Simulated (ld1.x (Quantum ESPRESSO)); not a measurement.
**A TM potential for Ce, from input to tests**

Aim: build the potential from the settings below, then test how well it stands in for the atom: other configurations, scattering, ghost states and the plane-wave cutoff that it needs.

Method: ld1.x (Quantum ESPRESSO) 7.5, PBEsol, scalar-relativistic.

## Step 1: Settings

Typed settings, in words:

| Quantity | Value |
| --- | --- |
| element | cerium (Ce, Z = 58) |
| type | norm-conserving Troullier–Martins (Kleinman–Bylander form) |
| frozen core | [Xe] |
| valence charge | 4 |
| reference configuration | 4f1 5d1 6s2 6p0 |
| partial waves | 6s (bound): rc 2.90 bohr; 6p (bound, empty): rc 4.15 bohr; 4f (bound): rc 1.80 bohr; 5d (bound): rc 3.40 bohr |
| local potential | the d channel |
| core correction | not asked for |

The outer shells as boxes (Hund's rule for the drawing; the calculation is spin-unpolarised):

```
[Xe] core
4f [↑ ][  ][  ][  ][  ][  ][  ]
5d [↑ ][  ][  ][  ][  ]
6s [↑↓]
6p [  ][  ][  ]
```

An earlier all-electron run gives the scale for the radii.

All-electron outer shells of the reference configuration (PBEsol, scalar-relativistic, ld1.x):

```tsv
shell	level (eV)	outermost node (bohr)	outermost maximum (bohr)
5s	-40.61	0.75	1.37
5p	-23.22	0.81	1.55
4f	-5.42	–	0.71
6s	-3.77	1.82	3.72
5d	-3.07	0.92	2.18
6p	-1.33	2.15	4.84
```

## Step 2: The generation run

Input file Ce.in:

```
 &input
   title='Ce', zed=58., rel=1, dft='PBESOL', iswitch=3,
   config='[Xe] 4f1 5d1 6s2 6p0',
   nld=4, rlderiv=4.50, eminld=-2.0, emaxld=5.0, deld=0.02
 /
 &inputp
   pseudotype=2, tm=.true., lloc=2,
   nlcc=.false.,
   file_pseudopw='Ce.UPF', file_wfcaegen='ae.wfc', file_wfcncgen='nc.wfc', file_beta='beta', file_chi='chi'
 /
4
6S  1  0   2.00   0.00  2.90  2.90  0.0
6P  2  1   0.00   0.00  4.15  4.15  0.0
4F  4  3   1.00   0.00  1.80  1.80  0.0
5D  3  2   1.00   0.00  3.40  3.40  0.0
 &test
   configts(1)='4f1 5d1 6s2 6p0'
 /
```

Run with:

```
$ ld1.x < Ce.in > Ce.out
```

The output, Ce.out (without the banner and most projector matrices):

```text
     Program LD1 v.7.5
     --------------------------- All-electron run ----------------------------

     Ce
     scalar relativistic calculation

     atomic number is 58.00
     dft =PBESOL   lsd =0 sic =0 latt =0  beta=0.20 tr2=1.0E-14
     Exchange-correlation= PBESOL
                           (   1   4  10   8   0   0   0)
     mesh =1255 r(mesh) = 100.94310 a.u. xmin = -7.00 dx = 0.01250
     1 Ry =  13.60569312 eV, c = 137.03599908

     n l     nl                  e(Ry)          e(Ha)          e(eV)
     1 0     1S 1( 2.00)     -2958.5321     -1479.2660    -40252.8793
     2 0     2S 1( 2.00)      -473.7268      -236.8634     -6445.3818
     2 1     2P 1( 6.00)      -424.3235      -212.1617     -5773.2149
     3 0     3S 1( 2.00)      -101.9939       -50.9970     -1387.6982
     3 1     3P 1( 6.00)       -86.2843       -43.1422     -1173.9581
     4 0     4S 1( 2.00)       -20.6234       -10.3117      -280.5954
     4 1     4P 1( 6.00)       -15.4944        -7.7472      -210.8116
     3 2     3D 1(10.00)       -63.9573       -31.9787      -870.1839
     5 0     5S 1( 2.00)        -2.9850        -1.4925       -40.6124
     5 1     5P 1( 6.00)        -1.7070        -0.8535       -23.2247
     4 2     4D 1(10.00)        -8.1141        -4.0570      -110.3976
     4 3     4F 1( 1.00)        -0.3986        -0.1993        -5.4230
     5 2     5D 1( 1.00)        -0.2259        -0.1129        -3.0729
     6 0     6S 1( 2.00)        -0.2771        -0.1385        -3.7700
     6 1     6P 1( 0.00)        -0.0981        -0.0490        -1.3343

     final scf error:  4.6E-15 reached in  33 iterations

     Etot =  -17714.199227 Ry,   -8857.099613 Ha, -241013.958599 eV

     Ekin =   18774.876863 Ry,    9387.438431 Ha,  255445.213020 eV
     Encl =  -42917.060085 Ry,  -21458.530043 Ha, -583916.349258 eV
     Eh   =    6839.617506 Ry,    3419.808753 Ha,   93057.736867 eV
     Exc  =    -411.633511 Ry,    -205.816755 Ha,   -5600.559228 eV

     normalization and overlap integrals

     s(1S/1S) =  1.000000  <r> =   0.0246  <r2> =    0.0008  r(max) =   0.0158
     s(2S/2S) =  1.000000  <r> =   0.1052  <r2> =    0.0131  r(max) =   0.0887
     s(2P/2P) =  1.000000  <r> =   0.0924  <r2> =    0.0104  r(max) =   0.0717
     s(3S/3S) =  1.000000  <r> =   0.2788  <r2> =    0.0888  r(max) =   0.2534
     s(3P/3P) =  1.000000  <r> =   0.2768  <r2> =    0.0888  r(max) =   0.2502
     s(4S/4S) =  1.000000  <r> =   0.6375  <r2> =    0.4584  r(max) =   0.5928
     s(4P/4P) =  1.000000  <r> =   0.6750  <r2> =    0.5180  r(max) =   0.6154
     s(3D/3D) =  1.000000  <r> =   0.2537  <r2> =    0.0758  r(max) =   0.2049
     s(5S/5S) =  1.000000  <r> =   1.5165  <r2> =    2.5839  r(max) =   1.3697
     s(5P/5P) =  1.000000  <r> =   1.7596  <r2> =    3.5105  r(max) =   1.5520
     s(4D/4D) =  1.000000  <r> =   0.7445  <r2> =    0.6428  r(max) =   0.6551
     s(4F/4F) =  1.000000  <r> =   1.1046  <r2> =    1.6254  r(max) =   0.7061
     s(5D/5D) =  1.000000  <r> =   2.9501  <r2> =   10.5232  r(max) =   2.1751
     s(6S/6S) =  1.000000  <r> =   4.3238  <r2> =   21.1457  r(max) =   3.7231
     s(6P/6P) =  1.000000  <r> =   5.8520  <r2> =   39.2808  r(max) =   4.8407

     ------------------------ End of All-electron run ------------------------

     --------------------- Generating NC pseudopotential ---------------------

      Generating local pot.: lloc=2, matching radius rcloc =   3.4000

      Wfc   6S  rcut= 2.900  Using Troullier-Martins method

      Wfc   6P  rcut= 4.115  Using Troullier-Martins method

      Wfc   4F  rcut= 1.803  Using Troullier-Martins method

     ------------------- End of pseudopotential generation -------------------

     [... the all-electron block is printed once more ...]


     Computing logarithmic derivative in   4.51916
     Message from routine run_pseudo:
     Warning: convergence not achieved
     Computing logarithmic derivative in   4.51916
     Computing the partial wave expansion
     R is outside the sphere for l=    0 j= 0.00
     R is outside the sphere for l=    1 j= 0.00
       no projector for channel:   2
     R is outside the sphere for l=    3 j= 0.00

     ---------------------- Testing the pseudopotential ----------------------

     Ce
     scalar relativistic calculation

     atomic number is 58.00   valence charge is  4.00
     dft =PBESOL   lsd =0 sic =0 latt =0  beta=0.20 tr2=1.0E-14
     mesh =1255 r(mesh) = 100.94310 xmin = -7.00 dx = 0.01250

     n l     nl             e AE (Ry)        e PS (Ry)    De AE-PS (Ry)
     4 3     4F   1( 1.00)       -0.39859       -0.39859       -0.00000
     3 2     5D   1( 1.00)       -0.22586       -0.22586        0.00000
     1 0     6S   1( 2.00)       -0.27709       -0.27709       -0.00000
     2 1     6P   1( 0.00)       -0.09807       -0.09807       -0.00000

     eps = 1.2E-12  iter =201

     Etot =  -17714.199227 Ry,   -8857.099613 Ha, -241013.958599 eV
     Etotps =    -5.412858 Ry,      -2.706429 Ha,     -73.645686 eV

     Ekin =      18.723054 Ry,       9.361527 Ha,     254.740132 eV
     Encl =     -15.045887 Ry,      -7.522943 Ha,    -204.709721 eV
     Ehrt =       4.717634 Ry,       2.358817 Ha,      64.186680 eV
     Ecxc =      -1.641169 Ry,      -0.820585 Ha,     -22.329245 eV
     Epseu=     -12.166490 Ry,      -6.083245 Ha,    -165.533533 eV

     ---------------------- End of pseudopotential test ----------------------
```

It took 3.8 s on 1 thread of Neoverse-V1, shared host. (Generation and the later configuration tests together.)

Partial waves on a coarse radial grid (AE all-electron, PS pseudo):

```
r (bohr)    6p AE   6p PS    6s AE   6s PS
   0.208  -0.0781  0.0014  -0.1120  0.0378
   0.415   0.0845  0.0058   0.1291  0.0723
   0.622   0.0950  0.0129   0.1059  0.1010
   0.830  -0.0257  0.0229  -0.0954  0.1223
   1.038  -0.1369  0.0356  -0.2338  0.1365
   1.245  -0.1920  0.0509  -0.2590  0.1464
   1.453  -0.1937  0.0689  -0.1988  0.1561
   1.660  -0.1571  0.0893  -0.0923  0.1704
   1.868  -0.0976  0.1125   0.0310  0.1945
   2.075  -0.0278  0.1381   0.1507  0.2326
   2.282   0.0444  0.1663   0.2572  0.2864
   2.490   0.1145  0.1973   0.3464  0.3520
   2.698   0.1793  0.2307   0.4172  0.4174
   2.905   0.2371  0.2657   0.4705  0.4705
   3.113   0.2881  0.3017   0.5086  0.5086
   3.320   0.3317  0.3369   0.5334  0.5334
   3.528   0.3686  0.3700   0.5469  0.5469
   3.735   0.3986  0.3988   0.5510  0.5510
   3.943   0.4225  0.4225   0.5472  0.5472
   4.150   0.4406  0.4406   0.5371  0.5371
   4.358   0.4533  0.4533   0.5220  0.5220
   4.565   0.4613  0.4613   0.5030  0.5030
   4.773   0.4649  0.4649   0.4810  0.4810
   4.980   0.4648  0.4648   0.4571  0.4571
   5.188   0.4613  0.4613   0.4317  0.4317
   5.395   0.4550  0.4550   0.4057  0.4057
```

## Step 3: Testing the new file in other configurations

Input file Ce.test.in:

```
 &input
   title='Ce', zed=58., rel=1, dft='PBESOL', iswitch=2,
   config='[Xe] 4f1 5d1 6s2 6p0'
 /
 &test
   file_pseudo='Ce.UPF', nconf=8,
   configts(1)='4f1 5d1 6s2 6p0',
   configts(2)='4f1 5d1 6s1 6p0',
   configts(3)='4f1 5d1 6s0 6p0',
   configts(4)='4f1 5d0 6s0 6p0',
   configts(5)='4f1 5d1 6s0 6p1',
   configts(6)='4f0 5d2 6s2 6p0',
   configts(7)='4f1 5d2 6s1 6p0',
   configts(8)='4f1 5d1 6s0 6p2'
 /
```

Run with:

```
$ ld1.x < Ce.test.in > Ce.test.out
```

Ce.test.out, the pseudopotential blocks, each with the warnings that came before it:

```text
     Warning: convergence not achieved
     ---------------------- Testing the pseudopotential ----------------------

     Ce
     scalar relativistic calculation

     atomic number is 58.00   valence charge is  4.00
     dft =PBESOL   lsd =0 sic =0 latt =0  beta=0.20 tr2=1.0E-14
     mesh =1255 r(mesh) = 100.94310 xmin = -7.00 dx = 0.01250

     n l     nl             e AE (Ry)        e PS (Ry)    De AE-PS (Ry)
     4 3     4F   1( 1.00)       -0.39859       -0.39859       -0.00000
     3 2     5D   1( 1.00)       -0.22586       -0.22586        0.00000
     1 0     6S   1( 2.00)       -0.27709       -0.27709       -0.00000
     2 1     6P   1( 0.00)       -0.09807       -0.09807       -0.00000

     eps = 5.5E-11  iter =201

     Etot =  -17714.199227 Ry,   -8857.099613 Ha, -241013.958600 eV
     Etotps =    -5.412858 Ry,      -2.706429 Ha,     -73.645686 eV

     Ekin =      18.723054 Ry,       9.361527 Ha,     254.740132 eV
     Encl =     -15.045887 Ry,      -7.522943 Ha,    -204.709721 eV
     Ehrt =       4.717634 Ry,       2.358817 Ha,      64.186680 eV
     Ecxc =      -1.641169 Ry,      -0.820585 Ha,     -22.329245 eV
     Epseu=     -12.166490 Ry,      -6.083245 Ha,    -165.533533 eV

     ---------------------- End of pseudopotential test ----------------------

     Warning: convergence not achieved
     Warning: n=2, l=1 expected 0 nodes, found 1
     ---------------------- Testing the pseudopotential ----------------------

     Ce
     [...]
     n l     nl             e AE (Ry)        e PS (Ry)    De AE-PS (Ry)
     4 3     4F   1( 1.00)       -0.83377       -0.83878        0.00501  !
     3 2     5D   1( 1.00)       -0.63096       -0.63388        0.00292
     1 0     6S   1( 1.00)       -0.62599       -0.62833        0.00234
     2 1     6P   1( 0.00)       -0.39981       -0.39981        0.00000

     eps = 7.5E-11  iter =201

     Etot =  -17713.750676 Ry,   -8856.875338 Ha, -241007.855756 eV
     Etotps =    -4.963056 Ry,      -2.481528 Ha,     -67.525821 eV
     dEtot_ae =       0.448551 Ry
     dEtot_ps =       0.449802 Ry,   Delta E=      -0.001251 Ry

     [...]
     ---------------------- End of pseudopotential test ----------------------

     Warning: n=4, l=3 expected 0 nodes, found 1
     ---------------------- Testing the pseudopotential ----------------------

     Ce
     [...]
     n l     nl             e AE (Ry)        e PS (Ry)    De AE-PS (Ry)
     4 3     4F   1( 1.00)       -1.33911       -1.34441        0.00529  !
     3 2     5D   1( 1.00)       -1.08906       -1.08475       -0.00430
     1 0     6S   1( 0.00)       -1.00138       -0.97782       -0.02355  !
     2 1     6P   1( 0.00)       -0.72863       -0.72863        0.00000

     eps = 6.0E-16  iter =  9

     Etot =  -17712.939444 Ry,   -8856.469722 Ha, -240996.818376 eV
     Etotps =    -4.155665 Ry,      -2.077832 Ha,     -56.540697 eV
     dEtot_ae =       1.259783 Ry
     dEtot_ps =       1.257193 Ry,   Delta E=       0.002590 Ry

     [...]
     ---------------------- End of pseudopotential test ----------------------

     ---------------------- Testing the pseudopotential ----------------------

     Ce
     [...]
     n l     nl             e AE (Ry)        e PS (Ry)    De AE-PS (Ry)
     4 3     4F   1( 1.00)       -2.10925       -2.16260        0.05335  !
     3 2     5D   1( 0.00)       -1.73585       -1.63598       -0.09988  !
     1 0     6S   1( 0.00)       -1.50786       -1.39238       -0.11548  !
     2 1     6P   1( 0.00)       -1.17120       -1.17120        0.00000

     eps = 4.5E-15  iter =  8

     Etot =  -17711.532899 Ry,   -8855.766449 Ha, -240977.681355 eV
     Etotps =    -2.787921 Ry,      -1.393961 Ha,     -37.931601 eV
     dEtot_ae =       2.666328 Ry
     dEtot_ps =       2.624937 Ry,   Delta E=       0.041392 Ry

     [...]
     ---------------------- End of pseudopotential test ----------------------

     BEWARE! Errors in PS-KS equations
     ---------------------- Testing the pseudopotential ----------------------

     Ce
     [...]
     n l     nl             e AE (Ry)        e PS (Ry)    De AE-PS (Ry)
     4 3     4F   1( 1.00)       -0.91338       -1.34441        0.43102  !
     3 2     5D   1( 1.00)       -0.69181       -1.08475        0.39294  !
     1 0     6S   1( 0.00)       -0.66852       -0.86907        0.20056  !
     2 1     6P   1( 1.00)       -0.44294       -0.44294        0.00000

     eps = 5.9E-16  iter = 17

     Etot =  -17713.524751 Ry,   -8856.762376 Ha, -241004.781895 eV
     Etotps =    -4.598609 Ry,      -2.299304 Ha,     -62.567260 eV
     dEtot_ae =       0.674475 Ry
     dEtot_ps =       0.814249 Ry,   Delta E=      -0.139774 Ry

     [...]
     ---------------------- End of pseudopotential test ----------------------

     Warning: convergence not achieved
     ---------------------- Testing the pseudopotential ----------------------

     Ce
     [...]
     n l     nl             e AE (Ry)        e PS (Ry)    De AE-PS (Ry)
     4 3     4F   1( 0.00)       -0.84293       -0.56881       -0.27412  !
     3 2     5D   1( 2.00)       -0.30011       -0.34737        0.04726  !
     1 0     6S   1( 2.00)       -0.29541       -0.29125       -0.00415
     2 1     6P   1( 0.00)       -0.10110       -0.10110        0.00000

     eps = 1.1E-10  iter =201

     Etot =  -17713.843472 Ry,   -8856.921736 Ha, -241009.118306 eV
     Etotps =    -5.139463 Ry,      -2.569732 Ha,     -69.925961 eV
     dEtot_ae =       0.355755 Ry
     dEtot_ps =       0.273395 Ry,   Delta E=       0.082360 Ry

     [...]
     ---------------------- End of pseudopotential test ----------------------

     Warning: convergence not achieved
     ---------------------- Testing the pseudopotential ----------------------

     Ce
     [...]
     n l     nl             e AE (Ry)        e PS (Ry)    De AE-PS (Ry)
     4 3     4F   1( 1.00)       -0.28180       -0.24239       -0.03941  !
     3 2     5D   1( 2.00)       -0.15616       -0.15939        0.00323
     1 0     6S   1( 1.00)       -0.23685       -0.23478       -0.00207
     2 1     6P   1( 0.00)       -0.07611       -0.07611        0.00000

     eps = 3.5E-11  iter =201

     Etot =  -17714.132608 Ry,   -8857.066304 Ha, -241013.052204 eV
     Etotps =    -5.349140 Ry,      -2.674570 Ha,     -72.778764 eV
     dEtot_ae =       0.066619 Ry
     dEtot_ps =       0.063718 Ry,   Delta E=       0.002901 Ry

     [...]
     ---------------------- End of pseudopotential test ----------------------

     BEWARE! Errors in PS-KS equations
     Warning: n=1, l=0 expected 0 nodes, found 2
     ---------------------- Testing the pseudopotential ----------------------

     Ce
     [...]
     n l     nl             e AE (Ry)        e PS (Ry)    De AE-PS (Ry)
     4 3     4F   1( 1.00)       -0.55973       -0.75005        0.19032  !
     3 2     5D   1( 1.00)       -0.35132       -0.61160        0.26028  !
     1 0     6S   1( 0.00)       -0.36129       -0.36129        0.00000
     2 1     6P   1( 2.00)       -0.16925       -0.16925        0.00000

     eps = 7.0E-15  iter = 27

     Etot =  -17713.828160 Ry,   -8856.914080 Ha, -241008.909977 eV
     Etotps =    -1.774248 Ry,      -0.887124 Ha,     -24.139880 eV
     dEtot_ae =       0.371067 Ry
     dEtot_ps =       3.638610 Ry,   Delta E=      -3.267543 Ry

     [...]
     ---------------------- End of pseudopotential test ----------------------
```

2 tests gave no usable energy difference (4f1 5d1 6s0 6p1; 4f1 5d1 6s0 6p2).

Energies count from the reference configuration 4f1 5d1 6s2 6p0; the error is all-electron less pseudo. A star marks tests that logged a warning.

| valence configuration | charge | ΔE all-electron (eV) | error AE − PS (meV) |
| --- | --- | --- | --- |
| 4f1 5d1 6s1 6p0 * | +1 | 6.103 | -17 |
| 4f1 5d1 6s0 6p0 * | +2 | 17.140 | +35 |
| 4f1 5d0 6s0 6p0 | +3 | 36.277 | +563 |
| 4f0 5d2 6s2 6p0 * | 0 | 4.840 | +1121 |
| 4f1 5d2 6s1 6p0 * | 0 | 0.906 | +39 |

## Step 4: Does it scatter like the atom?

Taken from the files of the generation run. The phase is arctan(r·u′/u) with u = r·R, unwrapped, with energies in Ry. A pole is an energy at which the radial function vanishes at the test radius. The pseudo phase is shifted by a multiple of π to meet the all-electron one at the reference energy. Levels narrower than the energy grid can be missing from the poles. The last column is the largest difference on the grid between −1 and +1 Ry.

```tsv
channel	radius (bohr)	reference (Ry)	poles AE	poles PS	window around the reference with phases within 0.05 rad (Ry)	largest difference near zero (rad)
s	4.52	-0.28	0.28, 3.24	-1.23, 0.29, 2.68	-1.2 to 1.3	0.005
p	4.52	-0.10	-1.71, 0.85, 3.99	-0.15, 0.91, 3.54	-0.1 to 1.9	3.131
d	4.52	-0.23	-0.09, 1.96	-0.09, 1.95	below 3.1	0.001
f	4.52	-0.40	-0.38, 1.37, 3.73	-0.38, 1.44, 4.16	below 0.5	0.089
```

Phases (rad) along the scan:

```
E (Ry)    p AE    p PS    s AE    s PS
 -2.00   1.393   1.399   1.392   4.532
 -1.52  -1.757   1.368   1.354   4.491
 -1.04  -1.820   1.312   1.272   1.281
 -0.56  -1.958   1.170   0.906   0.910
 -0.08  -2.910  -2.908  -1.311  -1.310
  0.40  -4.514  -4.491  -1.612  -1.609
  0.88  -4.720  -4.705  -1.760  -1.759
  1.36  -4.834  -4.822  -2.164  -2.246
  1.84  -5.037  -5.048  -4.221  -4.376
  2.32  -6.763  -7.219  -4.568  -4.635
  2.80  -7.644  -7.722  -4.662  -4.734
  3.28  -7.774  -7.822  -4.716  -4.857
  3.76  -7.833  -7.880  -4.762  -6.291
  4.24  -7.875  -7.939  -4.818  -7.697
  4.72  -7.918  -8.056  -4.937  -7.800
```

## Step 5: Cutoff and ghost test in a Bessel basis

This step uses the generator's waves and projectors in a separate script. Basis: spherical Bessel functions vanishing at 20 bohr, q² up to the cutoff; potential fixed at the reference.

All-electron valence levels (Ry): 6s -0.2771, 6p -0.0981, 4f -0.3986, 5d -0.2259. The lowest levels of each channel (Ry) by cutoff; the last column sums, over occupied levels, occupation times the distance from the level at 400 Ry. A positive value at high cutoff is not a bound level.

```
cutoff (Ry)     s #1     s #2     p #1     p #2     f #1     d #1  Σ f·Δε (mRy)
          8  -1.1868  -0.2752  -0.0980  -0.0732   0.0924  -0.2084         512.2
         18  -1.2316  -0.2768  -0.1422  -0.0980   0.0924  -0.2258         491.5
         35  -1.2322  -0.2770  -0.1425  -0.0980   0.0924  -0.2259         491.1
         60  -1.2324  -0.2771  -0.1425  -0.0980   0.0911  -0.2259         489.7
        100  -1.2324  -0.2771  -0.1425  -0.0980  -0.3894  -0.2259           9.2
        120  -1.2324  -0.2771  -0.1425  -0.0980  -0.3979  -0.2259           0.7
        160  -1.2324  -0.2771  -0.1425  -0.0980  -0.3984  -0.2259           0.2
        400  -1.2324  -0.2771  -0.1425  -0.0980  -0.3986  -0.2259           0.0
```

The sum stays within 10 mRy from 100 Ry and within 1 mRy from 120 Ry. The sum leaves out empty levels, which can need more. Ghost test: ghost states, bound below the all-electron valence or empty levels of the same l: s at -16.8 eV, p at -1.94 eV.

## Step 6: Results

| quantity | value |
| --- | --- |
| cutoffs for 10 and 1 mRy, occupied levels | 100 Ry and 120 Ry |
| bound ghosts | s at -16.77 eV, p at -1.94 eV |
| largest test error (AE − PS) | +1121 meV, for 4f0 5d2 6s2 6p0 (one of 7 tests with a warning) (2 tests unsolved) |
| largest phase difference near zero energy, channels read | 3.131 rad |

In words: It has a bound ghost (s, p), a state that the atom doesn't have, and that rules the file out. By total energies transferability is poor: the largest error is 1121 meV on 4.8 eV, for 4f0 5d2 6s2 6p0. Of the tests 2 gave no usable energy difference, which is a warning in itself. The potential is hard: the looser tolerance needs 100 Ry. The slowest occupied level is 4f: taken alone it needs 120 Ry to come within 1 mRy, against 15 Ry for 6s. Of the channels read, p scatters worst near zero energy, by up to 3.13 rad. A step near π is an extra or missing state, not a misfit of shape. The pseudo curves have poles with no partner nearby in the atom's: s at -1.23 Ry, p at -0.15 Ry. All of this concerns the isolated atom, not yet a solid.
